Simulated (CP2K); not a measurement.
**WOF4 (SMILES O=[W](F)(F)(F)F) at PM6**

Aim: the vertical singlet–triplet gap of WOF4 at PM6, from 2 runs. 

Program for the calculation: CP2K 2026.2.

5 further runs of the same task are left out: 5 set aside as unsound or not needed.

## (1) Starting point

WOF4: 6 atoms, total charge 0, spin state singlet. SMILES: `O=[W](F)(F)(F)F`. Geometry: relaxed at PBE0-D4/def2-TZVP.

Bond lengths: O1–W2 1.671 Å, W2–F3 1.848 Å, W2–F4 1.848 Å, W2–F5 1.848 Å, W2–F6 1.848 Å. Angles: O1–W2–F3 105.1°, O1–W2–F4 105.1°, O1–W2–F5 105.1°, O1–W2–F6 105.1°, F3–W2–F4 86.1°, F3–W2–F5 149.8°, F3–W2–F6 86.1°, F4–W2–F5 86.1°, F4–W2–F6 149.8°, F5–W2–F6 86.1°.

## (2) A single-point energy at PM6

Contents of run.inp:

```
&GLOBAL
  PROJECT_NAME run
  RUN_TYPE ENERGY
  PRINT_LEVEL MEDIUM
&END

&FORCE_EVAL
  METHOD QS
  &DFT
    &QS
      METHOD PM6
      EPS_DEFAULT 1.0E-10
      &SE
        &COULOMB
          CUTOFF [angstrom] 50
          RC_RANGE [angstrom] 0
        &END
        &EXCHANGE
          CUTOFF [angstrom] 50
          RC_RANGE [angstrom] 0
        &END
      &END
    &END
    # isolated system
    &POISSON
      PERIODIC NONE
      POISSON_SOLVER ANALYTIC
    &END
    &SCF
      SCF_GUESS ATOMIC
      EPS_SCF 1.0E-07
      MAX_SCF 30
      &OT
        MINIMIZER CG
        PRECONDITIONER FULL_ALL
      &END
      &OUTER_SCF
        EPS_SCF 1.0E-07
        MAX_SCF 8
      &END
    &END
    # extra output
    &PRINT
      &MOMENTS
        PERIODIC F
        REFERENCE COM
        MAX_MOMENT 1
      &END
      &MO_CUBES
        NLUMO 5
        NHOMO -1
        WRITE_CUBE F
      &END
      &HIRSHFELD OFF
      &END
    &END
  &END
  &SUBSYS
    # box in angstrom
    &CELL
      ABC 12.6 12.8 12.6
      PERIODIC NONE
    &END
    &COORD
      UNIT bohr
      O     -3.0778725    -0.4666301    -0.8904012
      W     -0.0770441    -0.0116785    -0.0222799
      F     -0.2338347     2.2059151     2.6700507
      F      1.0104177     2.7219993    -1.9025574
      F      1.8115859    -1.9667325    -2.2136063
      F      0.5667289    -2.4828923     2.3588317
    &END
    &TOPOLOGY
      &CENTER_COORDINATES
      &END
    &END
  &END
&END
```

Started as:

```bash
$ OMP_NUM_THREADS=1 cp2k.psmp -i run.inp -o run.out
```

Log:

```text
CP2K| version string:                                       CP2K version 2026.2
[...]
 GLOBAL| Method name                                                        CP2K
[...]
 GLOBAL| Run type                                                         ENERGY
[...]
                             - Atoms:                                          6
[...]
                             - Spherical basis functions:                     29
[...]
 Number of electrons:                                                         40
[...]
     1 OT CG       0.15E+00    0.0     0.29084041       -81.0962828043 -8.11E+01
[...]
     6 OT CG       0.33E+00    0.0     0.00000005       -86.3301556488 -2.59E-12
  *** SCF run converged in     6 steps ***
  Core-core repulsion energy [eV]:                           3360.03921630575269
  Core Hamiltonian energy [eV]:                             -3960.03603418738885
  Two-electron integral energy [eV]:                        -3498.33237175053819
  Electronic energy [eV]:                                   -5709.20222006265794
  Total energy [eV]:                                        -2349.16300375690480
  Atomic reference energy [eV]:                              2343.51757502744249
  Heat of formation [kcal/mol]:                              -130.18668956201651
[...]
 SE_DIPOLE| Moment [Debye]         -0.46879884      -0.07112601      -0.13564842
 SE_DIPOLE| Derivative [a.u.]       0.00000000       0.00000000       0.00000000
 *** WARNING in qs_scf_post_se.F:140 :: Printing of MO cube files not ***
 *** implemented for Semi-Empirical method.                           ***
 ENERGY| Total FORCE_EVAL ( QS ) energy [hartree]            -86.330155648842492
[...]
```

It took 3.6 s on 1 thread of Intel Xeon at 2.70GHz, shared host; peak memory 0.19 GiB.

## (3) The triplet

Contents of gas.inp:

```
&GLOBAL
  PROJECT gas
  RUN_TYPE ENERGY
  PRINT_LEVEL MEDIUM
&END GLOBAL

&FORCE_EVAL
  METHOD QS
  &DFT
    CHARGE 0
    MULTIPLICITY 3
    UNRESTRICTED_KOHN_SHAM T
    &QS
      METHOD PM6
      EPS_DEFAULT 1.0E-10
      &SE
        &COULOMB
          CUTOFF [angstrom] 50
          RC_RANGE [angstrom] 0
        &END COULOMB
        &EXCHANGE
          CUTOFF [angstrom] 50
          RC_RANGE [angstrom] 0
        &END EXCHANGE
      &END SE
    &END QS
    &POISSON
      PERIODIC NONE
      POISSON_SOLVER ANALYTIC
    &END POISSON
    &SCF
      SCF_GUESS ATOMIC
      EPS_SCF 1.0E-07
      MAX_SCF 30
      &OT ON
        MINIMIZER CG
        PRECONDITIONER FULL_ALL
      &END OT
      &OUTER_SCF
        EPS_SCF 1.0E-07
        MAX_SCF 8
      &END OUTER_SCF
    &END SCF
    &PRINT
      &MOMENTS
        PERIODIC F
        REFERENCE COM
        MAX_MOMENT 1
      &END MOMENTS
      &MO_CUBES
        NLUMO 5
        NHOMO -1
        WRITE_CUBE F
      &END MO_CUBES
      &HIRSHFELD OFF
      &END HIRSHFELD
    &END PRINT
  &END DFT
  &SUBSYS
    &CELL
      ABC [angstrom] 12.6 12.8 12.6
      PERIODIC NONE
    &END CELL
    &COORD
      UNIT bohr
      O     -3.0778725    -0.4666301    -0.8904012
      W     -0.0770441    -0.0116785    -0.0222799
      F     -0.2338347     2.2059151     2.6700507
      F      1.0104177     2.7219993    -1.9025574
      F      1.8115859    -1.9667325    -2.2136063
      F      0.5667289    -2.4828923     2.3588317
    &END COORD
    &TOPOLOGY
      &CENTER_COORDINATES
      &END CENTER_COORDINATES
    &END TOPOLOGY
  &END SUBSYS
&END FORCE_EVAL
```

Started as:

```bash
$ OMP_NUM_THREADS=1 cp2k.psmp -i gas.inp > gas.out 2>&1
```

Log:

```text
CP2K| version string:                                       CP2K version 2026.2
[...]
 GLOBAL| Method name                                                        CP2K
[...]
 GLOBAL| Run type                                                         ENERGY
[...]
                             - Atoms:                                          6
[...]
                             - Spherical basis functions:                     29
[...]
 Number of electrons:                                                         21
[...]
     1 OT CG       0.15E+00    0.1     0.15666088       -80.9411813455 -8.09E+01
[...]
    19 OT CG       0.14E+01    0.0     0.00000007       -86.1713608078 -9.11E-12
  *** SCF run converged in    19 steps ***
  Core-core repulsion energy [eV]:                           3360.03921630575269
  Core Hamiltonian energy [eV]:                             -3945.40530626487862
  Two-electron integral energy [eV]:                        -3518.95177284552437
  Electronic energy [eV]:                                   -5704.88119268764149
  Total energy [eV]:                                        -2344.84197638188789
  Atomic reference energy [eV]:                              2343.51757502744249
  Heat of formation [kcal/mol]:                               -30.54142320262096
[...]
 SE_DIPOLE| Moment [Debye]          5.47171822       0.82951476       1.58289743
 SE_DIPOLE| Derivative [a.u.]       0.00000000       0.00000000       0.00000000
 *** WARNING in qs_scf_post_se.F:140 :: Printing of MO cube files not ***
 *** implemented for Semi-Empirical method.                           ***
 ENERGY| Total FORCE_EVAL ( QS ) energy [hartree]            -86.171360807764401
[...]
```

Wall time 5.1 s (1 thread of Intel Xeon at 2.70GHz, shared host); peak memory 0.19 GiB.

## (4) Outcome

At PM6:

```
                                        quantity            value
                           singlet: total energy     -86.33016 Eh
                          singlet: dipole moment           0.49 D
                      singlet: heat of formation  -130.2 kcal/mol
                           triplet: total energy     -86.17136 Eh
                          triplet: dipole moment           5.76 D
                      triplet: heat of formation   -30.5 kcal/mol
vertical energy of the triplet above the singlet         4.321 eV
```

In words: At this shape the triplet lies 4.32 eV (417 kJ/mol) above the singlet.
